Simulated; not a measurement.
# C7H8O2S: energies up the ladder, part 2 of 4

Aim: energies up the ladder, for C7H8O2S, with the cost of each level.

Gaussian bases.

## Step 3: Relaxation, PBE0-D4/def2-TZVP

input.yaml reads:

```yaml
crystal:
  periodic: [false, false, false]
  atoms:
    - { symbol: C, position_ang: [-2.9565489, 1.79075478, 0.32941382] }
    - { symbol: O, position_ang: [-1.95312463, 1.19815541, -0.50421047] }
    - { symbol: C, position_ang: [-1.75873332, -0.13125323, -0.3214126] }
    - { symbol: O, position_ang: [-2.39557831, -0.80980463, 0.45867796] }
    - { symbol: C, position_ang: [-0.60501615, -0.62560541, -1.18970107] }
    - { symbol: C, position_ang: [0.71940708, -0.27583478, -0.56989925] }
    - { symbol: C, position_ang: [1.4950837, 0.85228138, -0.77993326] }
    - { symbol: C, position_ang: [2.65493812, 0.89843797, 0.05194902] }
    - { symbol: C, position_ang: [2.74597585, -0.19113081, 0.89696903] }
    - { symbol: S, position_ang: [1.41503361, -1.27609766, 0.67710817] }
    - { symbol: H, position_ang: [-3.96259779, 1.39592326, 0.0783909] }
    - { symbol: H, position_ang: [-2.91442349, 2.87763389, 0.1360488] }
    - { symbol: H, position_ang: [-2.75813353, 1.57677945, 1.39886394] }
    - { symbol: H, position_ang: [-0.6716998, -0.14700582, -2.18661112] }
    - { symbol: H, position_ang: [-0.72547149, -1.71920242, -1.30735062] }
    - { symbol: H, position_ang: [1.22683591, 1.62491429, -1.51419423] }
    - { symbol: H, position_ang: [3.40100834, 1.70488394, 0.02569278] }
    - { symbol: H, position_ang: [3.52856481, -0.42493963, 1.62922821] }
basis:
  gaussian: { orbitals: def2-TZVP }
hamiltonian:
  xc: pbe0
  dispersion: d4
relax:
  f_tol: 0.004
  max_steps: 150
```

Run with:

```sh
> dft run input.yaml --threads 8 --pin off --max-ram 22528MiB --backend cpu --events-out ev --progress --plain --runs-dir out
```

Log:

```text
Warning: RAYON_NUM_THREADS=8 ignored (pool sized by the plan → 8); use --threads N
The last accepted step is kept in <dir> (removed where the run ends without a failure and the disk answers)
Engine: dft, x86_64-unknown-linux-gnu
Functional definition: PBE0
  parameter a = 0.25
  parameter kappa = 0.804
  parameter beta = 0.06672455060314922
  exchange = (1 - a)*pbe_x(kappa = kappa, mu = beta*pi^2/3) + a*exact_x
  correlation = pbe_c(beta = beta)
2185 factors; their error is unknown
mean field evaluation 1: about -22290.0273 eV, gradient 8.6e1 eV
mean field evaluation 2: about -22267.9110 eV, gradient 1.3e2 eV
mean field evaluation 4: about -22306.2230 eV, gradient 1.1e1 eV
mean field evaluation 8: about -22306.5052 eV, gradient 4.0e-1 eV
mean field evaluation 16: about -22306.5285 eV, gradient 9.7e-3 eV
mean field -22306.52852748 eV, -819.7498034768 hartree, gradient 2.5e-5 eV, S^2 0.000000; 0 other end points of the search recorded, 0 dependent functions left out
the calculation of the forces begins
reference -22306.52856546 eV, -819.7498048726 hartree; 41, 41 occupied and 323, 323 virtual orbitals, 2185 factors
relax step   1: F+E_penalty+E_count = -22306.97952886 eV  Δ(F+E_penalty+E_count) = +0.000e0 eV  max|allowed force component| = 9.364e-1 eV/Å  Δτ_max = 0.0000 Å  (34 SCF iters, accepted)
these checks for a lower state are left out or cut short: starts, cluster_reference, orbital_swaps, neighbouring_geometries, increment
2185 factors; their error is unknown
mean field -22306.62712952 eV, -819.7534270348 hartree, gradient 9.6e-6 eV, S^2 0.000000; 0 other end points of the search recorded, 0 dependent functions left out
the calculation of the forces begins
reference -22306.62716725 eV, -819.7534284216 hartree; 41, 41 occupied and 323, 323 virtual orbitals, 2185 factors
relax step   2: F+E_penalty+E_count = -22307.08078242 eV  Δ(F+E_penalty+E_count) = -1.013e-1 eV  max|allowed force component| = 4.638e-1 eV/Å  Δτ_max = 0.0325 Å  (35 SCF iters, accepted)
these checks for a lower state are left out or cut short: starts, cluster_reference, orbital_swaps, neighbouring_geometries, increment
2185 factors; their error is unknown
mean field evaluation 32: about -22306.6344 eV, gradient 6.6e-1 eV
mean field -22306.63495807 eV, -819.7537147289 hartree, gradient 8.8e-6 eV, S^2 0.000000; 0 other end points of the search recorded, 0 dependent functions left out
the calculation of the forces begins
reference -22306.63499569 eV, -819.7537161113 hartree; 41, 41 occupied and 323, 323 virtual orbitals, 2185 factors
relax step   3: F+E_penalty+E_count = -22307.09024306 eV  Δ(F+E_penalty+E_count) = -9.461e-3 eV  max|allowed force component| = 2.685e-1 eV/Å  Δτ_max = 0.0282 Å  (35 SCF iters, accepted)
these checks for a lower state are left out or cut short: starts, cluster_reference, orbital_swaps, neighbouring_geometries, increment
2185 factors; their error is unknown
mean field -22306.63905335 eV, -819.7538652275 hartree, gradient 8.9e-6 eV, S^2 0.000000; 0 other end points of the search recorded, 0 dependent functions left out
the calculation of the forces begins
reference -22306.63909100 eV, -819.7538666111 hartree; 41, 41 occupied and 323, 323 virtual orbitals, 2185 factors
relax step   4: F+E_penalty+E_count = -22307.09400339 eV  Δ(F+E_penalty+E_count) = -3.760e-3 eV  max|allowed force component| = 7.245e-2 eV/Å  Δτ_max = 0.0251 Å  (35 SCF iters, accepted)
these checks for a lower state are left out or cut short: starts, cluster_reference, orbital_swaps, neighbouring_geometries, increment
2185 factors; their error is unknown
mean field -22306.63958884 eV, -819.7538849064 hartree, gradient 2.3e-5 eV, S^2 0.000000; 0 other end points of the search recorded, 0 dependent functions left out
the calculation of the forces begins
reference -22306.63962651 eV, -819.7538862908 hartree; 41, 41 occupied and 323, 323 virtual orbitals, 2185 factors
relax step   5: F+E_penalty+E_count = -22307.09440329 eV  Δ(F+E_penalty+E_count) = -3.999e-4 eV  max|allowed force component| = 2.790e-2 eV/Å  Δτ_max = 0.0052 Å  (35 SCF iters, accepted)
these checks for a lower state are left out or cut short: starts, cluster_reference, orbital_swaps, neighbouring_geometries, increment
2185 factors; their error is unknown
mean field -22306.63997599 eV, -819.7538991341 hartree, gradient 8.8e-6 eV, S^2 0.000000; 0 other end points of the search recorded, 0 dependent functions left out
the calculation of the forces begins
reference -22306.64001369 eV, -819.7539005195 hartree; 41, 41 occupied and 323, 323 virtual orbitals, 2185 factors
relax step   6: F+E_penalty+E_count = -22307.09465344 eV  Δ(F+E_penalty+E_count) = -2.502e-4 eV  max|allowed force component| = 1.581e-2 eV/Å  Δτ_max = 0.0133 Å  (36 SCF iters, accepted)
these checks for a lower state are left out or cut short: starts, cluster_reference, orbital_swaps, neighbouring_geometries, increment
2185 factors; their error is unknown
mean field evaluation 64: about -22306.6403 eV, gradient 8.8e-6 eV
mean field -22306.64034573 eV, -819.7539127216 hartree, gradient 8.8e-6 eV, S^2 0.000000; 0 other end points of the search recorded, 0 dependent functions left out
the calculation of the forces begins
reference -22306.64038347 eV, -819.7539141086 hartree; 41, 41 occupied and 323, 323 virtual orbitals, 2185 factors
relax step   7: F+E_penalty+E_count = -22307.09488773 eV  Δ(F+E_penalty+E_count) = -2.343e-4 eV  max|allowed force component| = 4.229e-2 eV/Å  Δτ_max = 0.0217 Å  (35 SCF iters, accepted)
these checks for a lower state are left out or cut short: starts, cluster_reference, orbital_swaps, neighbouring_geometries, increment
2185 factors; their error is unknown
mean field -22306.64086459 eV, -819.7539317894 hartree, gradient 8.7e-6 eV, S^2 0.000000; 0 other end points of the search recorded, 0 dependent functions left out
the calculation of the forces begins
reference -22306.64090242 eV, -819.7539331796 hartree; 41, 41 occupied and 323, 323 virtual orbitals, 2185 factors
relax step   8: F+E_penalty+E_count = -22307.09519508 eV  Δ(F+E_penalty+E_count) = -3.073e-4 eV  max|allowed force component| = 4.886e-2 eV/Å  Δτ_max = 0.0385 Å  (35 SCF iters, accepted)
these checks for a lower state are left out or cut short: starts, cluster_reference, orbital_swaps, neighbouring_geometries, increment
2185 factors; their error is unknown
mean field -22306.64110708 eV, -819.7539407009 hartree, gradient 8.7e-6 eV, S^2 0.000000; 0 other end points of the search recorded, 0 dependent functions left out
the calculation of the forces begins
reference -22306.64114498 eV, -819.7539420937 hartree; 41, 41 occupied and 323, 323 virtual orbitals, 2185 factors
relax step   9: F+E_penalty+E_count = -22307.09542060 eV  Δ(F+E_penalty+E_count) = -2.255e-4 eV  max|allowed force component| = 4.513e-2 eV/Å  Δτ_max = 0.0305 Å  (35 SCF iters, accepted)
these checks for a lower state are left out or cut short: starts, cluster_reference, orbital_swaps, neighbouring_geometries, increment
2185 factors; their error is unknown
mean field -22306.64124927 eV, -819.7539459263 hartree, gradient 8.7e-6 eV, S^2 0.000000; 0 other end points of the search recorded, 0 dependent functions left out
the calculation of the forces begins
reference -22306.64128726 eV, -819.7539473223 hartree; 41, 41 occupied and 323, 323 virtual orbitals, 2185 factors
relax step  10: F+E_penalty+E_count = -22307.09558446 eV  Δ(F+E_penalty+E_count) = -1.639e-4 eV  max|allowed force component| = 6.099e-2 eV/Å  Δτ_max = 0.0320 Å  (35 SCF iters, accepted)
these checks for a lower state are left out or cut short: starts, cluster_reference, orbital_swaps, neighbouring_geometries, increment
2185 factors; their error is unknown
mean field -22306.64131786 eV, -819.7539484469 hartree, gradient 8.7e-6 eV, S^2 0.000000; 0 other end points of the search recorded, 0 dependent functions left out
the calculation of the forces begins
reference -22306.64135586 eV, -819.7539498434 hartree; 41, 41 occupied and 323, 323 virtual orbitals, 2185 factors
relax step  11: F+E_penalty+E_count = -22307.09580954 eV  Δ(F+E_penalty+E_count) = -2.251e-4 eV  max|allowed force component| = 4.842e-2 eV/Å  Δτ_max = 0.0120 Å  (36 SCF iters, accepted)
these checks for a lower state are left out or cut short: starts, cluster_reference, orbital_swaps, neighbouring_geometries, increment
2185 factors; their error is unknown
mean field evaluation 96: about -22306.6414 eV, gradient 4.5e-4 eV
mean field -22306.64135126 eV, -819.7539496741 hartree, gradient 8.7e-6 eV, S^2 0.000000; 0 other end points of the search recorded, 0 dependent functions left out
the calculation of the forces begins
reference -22306.64138926 eV, -819.7539510709 hartree; 41, 41 occupied and 323, 323 virtual orbitals, 2185 factors
relax step  12: F+E_penalty+E_count = -22307.09596442 eV  Δ(F+E_penalty+E_count) = -1.549e-4 eV  max|allowed force component| = 2.244e-2 eV/Å  Δτ_max = 0.0124 Å  (37 SCF iters, accepted)
these checks for a lower state are left out or cut short: starts, cluster_reference, orbital_swaps, neighbouring_geometries, increment
2185 factors; their error is unknown
mean field -22306.64131555 eV, -819.7539483618 hartree, gradient 8.7e-6 eV, S^2 0.000000; 0 other end points of the search recorded, 0 dependent functions left out
the calculation of the forces begins
reference -22306.64135359 eV, -819.7539497597 hartree; 41, 41 occupied and 323, 323 virtual orbitals, 2185 factors
relax step  13: F+E_penalty+E_count = -22307.09609878 eV  Δ(F+E_penalty+E_count) = -1.344e-4 eV  max|allowed force component| = 2.202e-2 eV/Å  Δτ_max = 0.0219 Å  (35 SCF iters, accepted)
these checks for a lower state are left out or cut short: starts, cluster_reference, orbital_swaps, neighbouring_geometries, increment
2185 factors; their error is unknown
mean field -22306.64142291 eV, -819.7539523074 hartree, gradient 8.7e-6 eV, S^2 0.000000; 0 other end points of the search recorded, 0 dependent functions left out
the calculation of the forces begins
reference -22306.64146099 eV, -819.7539537068 hartree; 41, 41 occupied and 323, 323 virtual orbitals, 2185 factors
relax step  14: F+E_penalty+E_count = -22307.09618818 eV  Δ(F+E_penalty+E_count) = -8.939e-5 eV  max|allowed force component| = 2.265e-2 eV/Å  Δτ_max = 0.0169 Å  (35 SCF iters, accepted)
these checks for a lower state are left out or cut short: starts, cluster_reference, orbital_swaps, neighbouring_geometries, increment
2185 factors; their error is unknown
mean field -22306.64160516 eV, -819.7539590047 hartree, gradient 8.6e-6 eV, S^2 0.000000; 0 other end points of the search recorded, 0 dependent functions left out
the calculation of the forces begins
reference -22306.64164330 eV, -819.7539604064 hartree; 41, 41 occupied and 323, 323 virtual orbitals, 2185 factors
relax step  15: F+E_penalty+E_count = -22307.09628762 eV  Δ(F+E_penalty+E_count) = -9.944e-5 eV  max|allowed force component| = 2.189e-2 eV/Å  Δτ_max = 0.0266 Å  (35 SCF iters, accepted)
these checks for a lower state are left out or cut short: starts, cluster_reference, orbital_swaps, neighbouring_geometries, increment
2185 factors; their error is unknown
mean field -22306.64174145 eV, -819.7539640135 hartree, gradient 8.6e-6 eV, S^2 0.000000; 0 other end points of the search recorded, 0 dependent functions left out
the calculation of the forces begins
reference -22306.64177963 eV, -819.7539654166 hartree; 41, 41 occupied and 323, 323 virtual orbitals, 2185 factors
relax step  16: F+E_penalty+E_count = -22307.09634778 eV  Δ(F+E_penalty+E_count) = -6.016e-5 eV  max|allowed force component| = 1.913e-2 eV/Å  Δτ_max = 0.0184 Å  (35 SCF iters, accepted)
these checks for a lower state are left out or cut short: starts, cluster_reference, orbital_swaps, neighbouring_geometries, increment
2185 factors; their error is unknown
mean field evaluation 128: about -22306.6153 eV, gradient 1.2e0 eV
mean field -22306.64189712 eV, -819.7539697341 hartree, gradient 8.6e-6 eV, S^2 0.000000; 0 other end points of the search recorded, 0 dependent functions left out
the calculation of the forces begins
reference -22306.64193533 eV, -819.7539711383 hartree; 41, 41 occupied and 323, 323 virtual orbitals, 2185 factors
relax step  17: F+E_penalty+E_count = -22307.09638231 eV  Δ(F+E_penalty+E_count) = -3.453e-5 eV  max|allowed force component| = 1.542e-2 eV/Å  Δτ_max = 0.0166 Å  (35 SCF iters, accepted)
these checks for a lower state are left out or cut short: starts, cluster_reference, orbital_swaps, neighbouring_geometries, increment
2185 factors; their error is unknown
mean field -22306.64192460 eV, -819.7539707440 hartree, gradient 8.6e-6 eV, S^2 0.000000; 0 other end points of the search recorded, 0 dependent functions left out
the calculation of the forces begins
reference -22306.64196283 eV, -819.7539721489 hartree; 41, 41 occupied and 323, 323 virtual orbitals, 2185 factors
relax step  18: F+E_penalty+E_count = -22307.09638931 eV  Δ(F+E_penalty+E_count) = -7.000e-6 eV  max|allowed force component| = 1.401e-2 eV/Å  Δτ_max = 0.0145 Å  (35 SCF iters, accepted)
these checks for a lower state are left out or cut short: starts, cluster_reference, orbital_swaps, neighbouring_geometries, increment
2185 factors; their error is unknown
mean field -22306.64193541 eV, -819.7539711413 hartree, gradient 8.6e-6 eV, S^2 0.000000; 0 other end points of the search recorded, 0 dependent functions left out
the calculation of the forces begins
reference -22306.64197363 eV, -819.7539725458 hartree; 41, 41 occupied and 323, 323 virtual orbitals, 2185 factors
relax step  19: F+E_penalty+E_count = -22307.09641094 eV  Δ(F+E_penalty+E_count) = -2.162e-5 eV  max|allowed force component| = 5.669e-3 eV/Å  Δτ_max = 0.0056 Å  (36 SCF iters, accepted)
these checks for a lower state are left out or cut short: starts, cluster_reference, orbital_swaps, neighbouring_geometries, increment
2185 factors; their error is unknown
mean field -22306.64192429 eV, -819.7539707327 hartree, gradient 8.6e-6 eV, S^2 0.000000; 0 other end points of the search recorded, 0 dependent functions left out
the calculation of the forces begins
reference -22306.64196250 eV, -819.7539721370 hartree; 41, 41 occupied and 323, 323 virtual orbitals, 2185 factors
relax step  20: F+E_penalty+E_count = -22307.09641351 eV  Δ(F+E_penalty+E_count) = -2.577e-6 eV  max|allowed force component| = 4.886e-3 eV/Å  Δτ_max = 0.0026 Å  (37 SCF iters, accepted)
these checks for a lower state are left out or cut short: starts, cluster_reference, orbital_swaps, neighbouring_geometries, increment
2185 factors; their error is unknown
mean field evaluation 160: about -22306.6419 eV, gradient 9.1e-3 eV
mean field -22306.64192162 eV, -819.7539706347 hartree, gradient 8.6e-6 eV, S^2 0.000000; 0 other end points of the search recorded, 0 dependent functions left out
the calculation of the forces begins
reference -22306.64195984 eV, -819.7539720390 hartree; 41, 41 occupied and 323, 323 virtual orbitals, 2185 factors
relax step  21: F+E_penalty+E_count = -22307.09641621 eV  Δ(F+E_penalty+E_count) = -2.692e-6 eV  max|allowed force component| = 2.555e-3 eV/Å  Δτ_max = 0.0013 Å  (37 SCF iters, accepted)
2185 factors; their error is unknown
mean field -22306.64192162 eV, -819.7539706347 hartree, gradient 8.6e-6 eV, S^2 0.000000; 1 other end points of the search recorded, 0 dependent functions left out
the calculation of the forces begins
reference -22306.64195984 eV, -819.7539720390 hartree; 41, 41 occupied and 323, 323 virtual orbitals, 2185 factors
Total energy: -22307.09645442 eV, -819.7706744068 hartree
Atom 0 at    -3.038649     1.737804     0.353794 Å, force     0.000558     0.000110    -0.000162 eV/Å
Atom 1 at    -2.019902     1.214443    -0.493188 Å, force    -0.000587     0.001422     0.000899 eV/Å
Atom 2 at    -1.740568    -0.079786    -0.314248 Å, force     0.000253    -0.002555    -0.001030 eV/Å
Atom 3 at    -2.314681    -0.788242     0.466273 Å, force    -0.000573     0.000522     0.000641 eV/Å
Atom 4 at    -0.590998    -0.518207    -1.192261 Å, force     0.000495     0.000676    -0.000178 eV/Å
Atom 5 at     0.720458    -0.216840    -0.541251 Å, force    -0.000219    -0.000446     0.000073 eV/Å
Atom 6 at     1.582105     0.802690    -0.828339 Å, force     0.000436     0.000553    -0.000456 eV/Å
Atom 7 at     2.723192     0.817683     0.009493 Å, force     0.000263     0.000531    -0.000203 eV/Å
Atom 8 at     2.708220    -0.191995     0.924247 Å, force    -0.000937    -0.000765    -0.000219 eV/Å
Atom 9 at     1.310151    -1.155973     0.767935 Å, force     0.000597     0.000213     0.001035 eV/Å
Atom 10 at    -3.980513     1.212333     0.190962 Å, force    -0.000150     0.000013    -0.000094 eV/Å
Atom 11 at    -3.136306     2.787734     0.087469 Å, force     0.000044     0.000093     0.000055 eV/Å
Atom 12 at    -2.753677     1.633794     1.401546 Å, force     0.000002    -0.000215    -0.000186 eV/Å
Atom 13 at    -0.638842     0.010046    -2.145472 Å, force    -0.000230    -0.000060     0.000172 eV/Å
Atom 14 at    -0.708983    -1.587502    -1.372324 Å, force     0.000180    -0.000239    -0.000066 eV/Å
Atom 15 at     1.396932     1.519750    -1.618014 Å, force    -0.000080     0.000212    -0.000287 eV/Å
Atom 16 at     3.521900     1.543524    -0.065414 Å, force     0.000149     0.000166     0.000035 eV/Å
Atom 17 at     3.445681    -0.422367     1.677825 Å, force    -0.000200    -0.000230    -0.000028 eV/Å
Dipole moment:     0.105890     0.409858    -0.211425 e Å
```

Run time: 91 s. Hardware: 8 threads of Intel Xeon 6975P-C (Granite Rapids), shared host; peak memory 1.9 GiB.

Relaxation path:

| step | E - E(step 1) (eV) | largest force component (eV/Å) |
| --- | --- | --- |
| 1 | 0.0000 | 0.9364 |
| 2 | -0.1013 | 0.4638 |
| 3 | -0.1107 | 0.2685 |
| 4 | -0.1145 | 0.0725 |
| 5 | -0.1149 | 0.0279 |
| 6 | -0.1151 | 0.0158 |
| 7 | -0.1154 | 0.0423 |
| 8 | -0.1157 | 0.0489 |
| 9 | -0.1159 | 0.0451 |
| 10 | -0.1161 | 0.0610 |
| 11 | -0.1163 | 0.0484 |
| 12 | -0.1164 | 0.0224 |
| 13 | -0.1166 | 0.0220 |
| 14 | -0.1167 | 0.0226 |
| 15 | -0.1168 | 0.0219 |
| 16 | -0.1168 | 0.0191 |
| 17 | -0.1169 | 0.0154 |
| 18 | -0.1169 | 0.0140 |
| 19 | -0.1169 | 0.0057 |
| 20 | -0.1169 | 0.0049 |
| 21 | -0.1169 | 0.0026 |

Step 1 is the start.

Before: Bond lengths (14 of 18 bonds, heavy atoms first): C1–O2 1.433 Å, O2–C3 1.356 Å, C3–O4 1.214 Å, C3–C5 1.526 Å, C5–C6 1.504 Å, C6–C7 1.385 Å, C7–C8 1.428 Å, C8–C9 1.382 Å, C6–S10 1.743 Å, C9–S10 1.731 Å, C1–H11 1.110 Å, C1–H12 1.105 Å, C1–H13 1.109 Å, C5–H14 1.108 Å. Angles (14 of 29 angles, heavy atoms first): C1–O2–C3 115.3°, O2–C3–O4 124.0°, O2–C3–C5 110.4°, O4–C3–C5 125.5°, C3–C5–C6 110.9°, C5–C6–C7 128.3°, C5–C6–S10 120.9°, C7–C6–S10 110.6°, C6–C7–C8 113.1°, C7–C8–C9 112.6°, C8–C9–S10 111.5°, C6–S10–C9 92.2°, O2–C1–H11 110.9°, O2–C1–H12 106.2°.

After: Bond lengths (14 of 18 bonds, heavy atoms first): C1–O2 1.424 Å, O2–C3 1.336 Å, C3–O4 1.200 Å, C3–C5 1.511 Å, C5–C6 1.495 Å, C6–C7 1.365 Å, C7–C8 1.416 Å, C8–C9 1.363 Å, C6–S10 1.716 Å, C9–S10 1.705 Å, C1–H11 1.091 Å, C1–H12 1.088 Å, C1–H13 1.091 Å, C5–H14 1.091 Å. Angles (14 of 29 angles, heavy atoms first): C1–O2–C3 115.2°, O2–C3–O4 124.0°, O2–C3–C5 111.2°, O4–C3–C5 124.8°, C3–C5–C6 110.8°, C5–C6–C7 127.8°, C5–C6–S10 121.6°, C7–C6–S10 110.6°, C6–C7–C8 113.1°, C7–C8–C9 112.4°, C8–C9–S10 111.5°, C6–S10–C9 92.4°, O2–C1–H11 110.6°, O2–C1–H12 105.9°.

(Continued in part 3 of 4.)
